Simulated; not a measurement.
# A two-dimensional sheet of TiO₂ of the 1H type: thickness against lattice constant, part 2 of 2

Aim: map the energy of a two-dimensional sheet of TiO₂ of the 1H type (3 atoms in the cell) over two coordinates, and find its wells, ridges and stiffness.

DFT PBE+D3(BJ), scalar-relativistic, plane waves, PAW. The steps go on from the part before.

## Step 7: The run at (2.927 Å, 2.254 Å)

The input, input.yaml:

```yaml
crystal:
  lattice:
    - [2.927, 0.0, 0.0]
    - [-1.4635, 2.5348563569, 0.0]
    - [0.0, 0.0, 32.0]
  atoms:
    - { symbol: Ti, position: [0.0, 0.0, 0.5] }
    - { symbol: O, position: [0.3333333333, 0.6666666667, 0.53521875] }
    - { symbol: O, position: [0.3333333333, 0.6666666667, 0.46478125] }
  periodic: [true, true, false]
basis:
  ecutwfc: 420
kpoints:
  mp_grid: { grid: [12, 12, 1] }
hamiltonian:
  xc: pbe
  pseudopotentials: { kind: paw, paw: { folder: soft_1 } }
  dispersion: d3bj
scf:
  occupations: { method: gaussian, width: 0.02 }
output:
  forces: true
  stress: true
  eigenvalues: true
```

Command:

```bash
> dft run input.yaml --threads 1 --pin off --max-ram 3072MiB --backend cpu --events-out ev --progress --plain --runs-dir out
```

The program printed, cut to the lines that bear on the results:

```text
Warning: RAYON_NUM_THREADS=1 ignored (pool sized by the plan → 1); use --threads N
[...]
Pseudopotentials: kind: paw
Pseudopotential: Ti, paw, valence charge 12, recommended cutoff 420 eV (normal), <dir>
Pseudopotential: O, paw, valence charge 6, recommended cutoff 420 eV (normal), <dir>
Functional definition: PBE
[...]
Crystal: 3 atoms, lattice volume = 237.425 Å³
Basis set: ecut = 420 eV, 4583 PW (Γ), exchange–correlation on 40×40×432 points (8 copies of the dense FFT grid, shifted against one another)
Bands: 16, of which v1, the nominal top of the filled ones, is band 12 counted from 1 (11 counted from 0)
Symmetry: 12 space group operations
Space group: P-6m2 (ITA 187), of the structure as read, at distance tolerance 6.2e-5 Å
k-points: 19 of 144 (time reversal used)
[...]
SCF iter   1: F=—  HF=-3641.644722 eV  |F-HF|=—  |Δ(HF+E_count)|=         —  Δρ=8.62e-2  dr2=2.02e1  ethr=3.10e-3  ⟨swp⟩=12.6  Hψ=2588  notcnv=0
[...]
SCF iter  12: F=-3637.352715 eV  HF=-3637.352715 eV  |F-HF|=1.14e-9  |Δ(HF+E_count)|=   6.33e-9  Δρ=1.57e-6  dr2=3.66e-9  ethr=4.17e-10  ⟨swp⟩=10.3  Hψ=1899  notcnv=0
[...]
SCF converged after 12 iterations
Free energy (F): -3637.352715 eV
[...]
E sigma→0 (E₀):  -3637.352715 eV
Fermi energy:    -7.888185 eV
[...]
--- Forces (eV/Å), atoms counted from 1 ---
  atom   1  Ti     0.00000000    -0.00000000     0.00000000
  atom   2  O      0.00000000    -0.00000000    -0.20231380
  atom   3  O      0.00000000    -0.00000000     0.20231380
[...]
--- 2D stress c σ (N/m, compression-positive) ---
       -4.757665       0.000000       0.000000
        0.000000      -4.757665       0.000000
        0.000000       0.000000       0.000000
  P = ½ c Tr σ = -4.7577 N/m
--- Band table (eV; the first three rows and the last of 19) ---
  k-point 0: bands = ["-65.3371", "-41.5182", "-41.3507", "-41.3507", "-26.3133", "-24.5608", "-12.8131", "-11.3887", "-11.3887", "-10.0691", "-10.0691", "-8.6500", "-5.4478", "-4.4882", "-4.4882", "-4.4025"]
[...]
```

Wall time 9.8 s (1 thread of Arm Neoverse V1, shared host); peak memory 0.39 GiB.

Read from this run: gap on the mesh 1.13 eV; ionisation potential 8.45 eV; electron affinity 7.32 eV.

## Step 8: Grid point (2.985 Å, 2.196 Å)

The input, input.yaml:

```yaml
crystal:
  lattice:
    - [2.985, 0.0, 0.0]
    - [-1.4925, 2.5850858303, 0.0]
    - [0.0, 0.0, 32.0]
  atoms:
    - { symbol: Ti, position: [0.0, 0.0, 0.5] }
    - { symbol: O, position: [0.3333333333, 0.6666666667, 0.5343125] }
    - { symbol: O, position: [0.3333333333, 0.6666666667, 0.4656875] }
  periodic: [true, true, false]
basis:
  ecutwfc: 420
kpoints:
  mp_grid: { grid: [12, 12, 1] }
hamiltonian:
  xc: pbe
  pseudopotentials: { kind: paw, paw: { folder: soft_1 } }
  dispersion: d3bj
scf:
  occupations: { method: gaussian, width: 0.02 }
output:
  forces: true
  stress: true
  eigenvalues: true
```

Command:

```bash
> dft run input.yaml --threads 1 --pin off --max-ram 3072MiB --backend cpu --events-out ev --progress --plain --runs-dir out
```

The program printed, cut to the lines that bear on the results:

```text
[...]
SCF converged after 11 iterations
Free energy (F): -3637.222435 eV
[...]
E sigma→0 (E₀):  -3637.222435 eV
Fermi energy:    -7.682353 eV
[...]
--- Forces (eV/Å), atoms counted from 1 ---
  atom   1  Ti     0.00000000    -0.00000000    -0.00000000
  atom   2  O      0.00000000    -0.00000000     0.50766191
  atom   3  O      0.00000000    -0.00000000    -0.50766191
[...]
--- 2D stress c σ (N/m, compression-positive) ---
       -8.283199       0.000000       0.000000
        0.000000      -8.283199       0.000000
        0.000000       0.000000       0.000000
  P = ½ c Tr σ = -8.2832 N/m
--- Band table (eV; the first three rows and the last of 19) ---
  k-point 0: bands = ["-65.3401", "-41.5079", "-41.3852", "-41.3852", "-26.2170", "-24.3442", "-12.6127", "-11.4416", "-11.4416", "-10.0369", "-10.0369", "-8.3058", "-5.3349", "-4.5487", "-4.5487", "-4.3029"]
[...]
```

It took 10 s on 1 thread of Arm Neoverse V1, shared host; peak memory 0.39 GiB.

This gives gap on the mesh 0.91 eV; ionisation potential 8.14 eV; electron affinity 7.23 eV.

## Step 9: The run at (3.042 Å, 2.254 Å)

The input, input.yaml:

```yaml
crystal:
  lattice:
    - [3.042, 0.0, 0.0]
    - [-1.521, 2.6344492783, 0.0]
    - [0.0, 0.0, 32.0]
  atoms:
    - { symbol: Ti, position: [0.0, 0.0, 0.5] }
    - { symbol: O, position: [0.3333333333, 0.6666666667, 0.53521875] }
    - { symbol: O, position: [0.3333333333, 0.6666666667, 0.46478125] }
  periodic: [true, true, false]
basis:
  ecutwfc: 420
kpoints:
  mp_grid: { grid: [12, 12, 1] }
hamiltonian:
  xc: pbe
  pseudopotentials: { kind: paw, paw: { folder: soft_1 } }
  dispersion: d3bj
scf:
  occupations: { method: gaussian, width: 0.02 }
output:
  forces: true
  stress: true
  eigenvalues: true
  write_density: true
  write_potential: true
  elf: true
  volumetric_format: npy
```

Command:

```bash
> dft run input.yaml --threads 1 --pin off --max-ram 3072MiB --backend cpu --events-out ev --progress --plain --runs-dir out
```

The program printed, cut to the lines that bear on the results:

```text
[...]
SCF converged after 11 iterations
Free energy (F): -3637.033210 eV
[...]
E sigma→0 (E₀):  -3637.033210 eV
Fermi energy:    -7.755401 eV
[...]
--- Forces (eV/Å), atoms counted from 1 ---
  atom   1  Ti     0.00000000    -0.00000000     0.00000000
  atom   2  O     -0.00000000    -0.00000000    -0.46694050
  atom   3  O     -0.00000000    -0.00000000     0.46694050
[...]
--- 2D stress c σ (N/m, compression-positive) ---
      -11.934394       0.000000       0.000000
        0.000000     -11.934394       0.000000
        0.000000       0.000000       0.000000
  P = ½ c Tr σ = -11.9344 N/m
--- Band table (eV; the first three rows and the last of 19) ---
  k-point 0: bands = ["-65.5236", "-41.6639", "-41.5823", "-41.5823", "-25.9506", "-24.3131", "-12.3887", "-11.2399", "-11.2399", "-9.9513", "-9.9513", "-8.3365", "-5.5881", "-4.8475", "-4.8475", "-4.6580"]
[...]
```

Run time: 14 s. Hardware: 1 thread of Arm Neoverse V1, shared host; peak memory 0.43 GiB.

Read from this run: gap on the mesh 0.89 eV; ionisation potential 8.20 eV; electron affinity 7.31 eV.

Density in a lattice plane of the grid's cell (edges 3.04 and 32.00 Å, at 0.667 of the third edge), which holds O.

Values in e/Å³, 12 rows by 6 columns:
```
0.00 0.00 0.00 0.00 0.00 0.00
0.00 0.00 0.00 0.00 0.00 0.00
0.00 0.00 0.00 0.00 0.00 0.00
0.00 0.00 0.00 0.00 0.00 0.00
0.01 0.02 0.02 0.02 0.01 0.00
0.34 0.29 0.34 0.28 0.32 0.61
0.01 0.02 0.02 0.02 0.01 0.00
0.00 0.00 0.00 0.00 0.00 0.00
0.00 0.00 0.00 0.00 0.00 0.00
0.00 0.00 0.00 0.00 0.00 0.00
0.00 0.00 0.00 0.00 0.00 0.00
0.00 0.00 0.00 0.00 0.00 0.00
```
Columns run along the first of these edges and rows up along the second, over one cell in 6 and 12 even steps from the bottom left corner. Atoms in the plane (fractional): O at (0.33, 0.54), O at (0.33, 0.46).

ELF in the same plane.

Values, 12 rows by 6 columns:
```
0.00 0.00 0.00 0.00 0.00 0.00
0.00 0.00 0.00 0.00 0.00 0.00
0.00 0.00 0.00 0.00 0.00 0.00
0.00 0.00 0.00 0.00 0.00 0.00
0.04 0.24 0.34 0.24 0.04 0.00
0.10 0.11 0.09 0.11 0.09 0.27
0.04 0.24 0.34 0.24 0.04 0.00
0.00 0.00 0.00 0.00 0.00 0.00
0.00 0.00 0.00 0.00 0.00 0.00
0.00 0.00 0.00 0.00 0.00 0.00
0.00 0.00 0.00 0.00 0.00 0.00
0.00 0.00 0.00 0.00 0.00 0.00
```
Columns run along the first of these edges and rows up along the second, over one cell in 6 and 12 even steps from the bottom left corner. Atoms in the plane (fractional): O at (0.33, 0.54), O at (0.33, 0.46).

Both are smooth fields of the valence electrons: close to the nuclei they are not physical.

The highest ELF values outside the cores: 0.88 beside O, off the lines to its neighbours, 0.7 Å from O.

## Step 10: Point (2.985 Å, 2.254 Å)

input.yaml, as its differences from that of step 9:

```diff
@@ -2,4 +2,4 @@
   lattice:
-    - [3.042, 0.0, 0.0]
-    - [-1.521, 2.6344492783, 0.0]
+    - [2.985, 0.0, 0.0]
+    - [-1.4925, 2.5850858303, 0.0]
     - [0.0, 0.0, 32.0]
@@ -24,5 +24 @@
   eigenvalues: true
-  write_density: true
-  write_potential: true
-  elf: true
-  volumetric_format: npy
```

Command:

```bash
> dft run input.yaml --threads 1 --pin off --max-ram 3072MiB --backend cpu --events-out ev --progress --plain --runs-dir out
```

The program printed, cut to the lines that bear on the results:

```text
[...]
SCF converged after 12 iterations
Free energy (F): -3637.226280 eV
[...]
E sigma→0 (E₀):  -3637.226280 eV
Fermi energy:    -7.823354 eV
[...]
--- Forces (eV/Å), atoms counted from 1 ---
  atom   1  Ti     0.00000000    -0.00000000    -0.00000000
  atom   2  O     -0.00000000    -0.00000000    -0.35847596
  atom   3  O     -0.00000000    -0.00000000     0.35847596
[...]
--- 2D stress c σ (N/m, compression-positive) ---
       -8.739532      -0.000000      -0.000000
        0.000000      -8.739532       0.000000
        0.000000       0.000000       0.000000
  P = ½ c Tr σ = -8.7395 N/m
--- Band table (eV; the first three rows and the last of 19) ---
  k-point 0: bands = ["-65.4360", "-41.5944", "-41.4757", "-41.4757", "-26.1312", "-24.4391", "-12.5981", "-11.3185", "-11.3185", "-10.0153", "-10.0153", "-8.4907", "-5.5177", "-4.6784", "-4.6784", "-4.5357"]
[...]
```

Wall time 9.3 s (1 thread of Arm Neoverse V1, shared host); peak memory 0.39 GiB.

This gives gap on the mesh 1.01 eV; ionisation potential 8.33 eV; electron affinity 7.32 eV.

## Step 11: Energy over the grid

49 points were computed. Energies in meV/atom, from the lowest computed point:

```csv
"thickness: height of O2 above O3, all heights scaled alike (Å) ↓, lattice constant a of the sheet (both vectors scaled alike) (Å) →",2.698,2.755,2.812,2.870,2.927,2.985,3.042
2.430,183,111,75,71,94,143,211
2.372,159,81,40,33,54,101,169
2.313,151,66,20,8,27,72,138
2.254,161,69,17,0,15,57,121
2.196,192,90,31,9,19,58,120
2.137,245,134,67,38,43,78,137
2.079,322,200,124,88,87,117,172
```

Geometry at the lowest point:

```xyz
3
Lattice="2.870 0.000 0.000 -1.435 2.485 0.000 0.000 0.000 32.000" Properties=species:S:1:pos:R:3 pbc="T T T"
Ti    0.000    0.000   16.000
O     0.000    1.657   17.127
O     0.000    1.657   14.873
```

On the same grid, band gap on the k-mesh (eV):

```tsv
thickness: height of O2 above O3, all heights scaled alike (Å) ↓, lattice constant a of the sheet (both vectors scaled alike) (Å) →	2.698	2.755	2.812	2.870	2.927	2.985	3.042
2.430	1.57	1.53	1.48	1.41	1.32	1.22	1.12
2.372	1.58	1.53	1.47	1.37	1.27	1.16	1.06
2.313	1.57	1.52	1.42	1.32	1.21	1.09	0.98
2.254	1.55	1.46	1.36	1.24	1.13	1.01	0.89
2.196	1.48	1.38	1.27	1.16	1.03	0.91	0.78
2.137	1.39	1.29	1.17	1.05	0.92	0.78	0.62
2.079	1.29	1.17	1.05	0.92	0.77	0.60	0.43
```

## Step 12: Results

What follows sums up all 2 parts.

```
                              quantity                                                                               value
                          lowest point                                                                  (2.870 Å, 2.254 Å)
                highest computed point                                   (2.698 Å, 2.079 Å), 322 meV/atom above the lowest
lowest point against the relaxed sheet                                                                           +0.000 eV
           band gap on the k-mesh (eV)  0.43 at (3.042 Å, 2.079 Å) to 1.58 at (2.698 Å, 2.372 Å); 1.24 at the lowest point
                   time for all points                                                    7.6 min on 1 thread, shared host
```

What this shows: The lowest computed point is at (2.870 Å, 2.254 Å). The grid shows no well of another kind. The highest computed point, (2.698 Å, 2.079 Å), lies 322 meV/atom above the lowest. Round the minimum the valley is somewhat tilted: raising the first coordinate shifts the best value of the second coordinate downwards (coupling k₁₂/√(k₁₁k₂₂) about 0.2).

The gaps are Kohn-Sham values of a semilocal functional, not quasiparticle or optical gaps. Such gaps usually fall short of the measured ones.
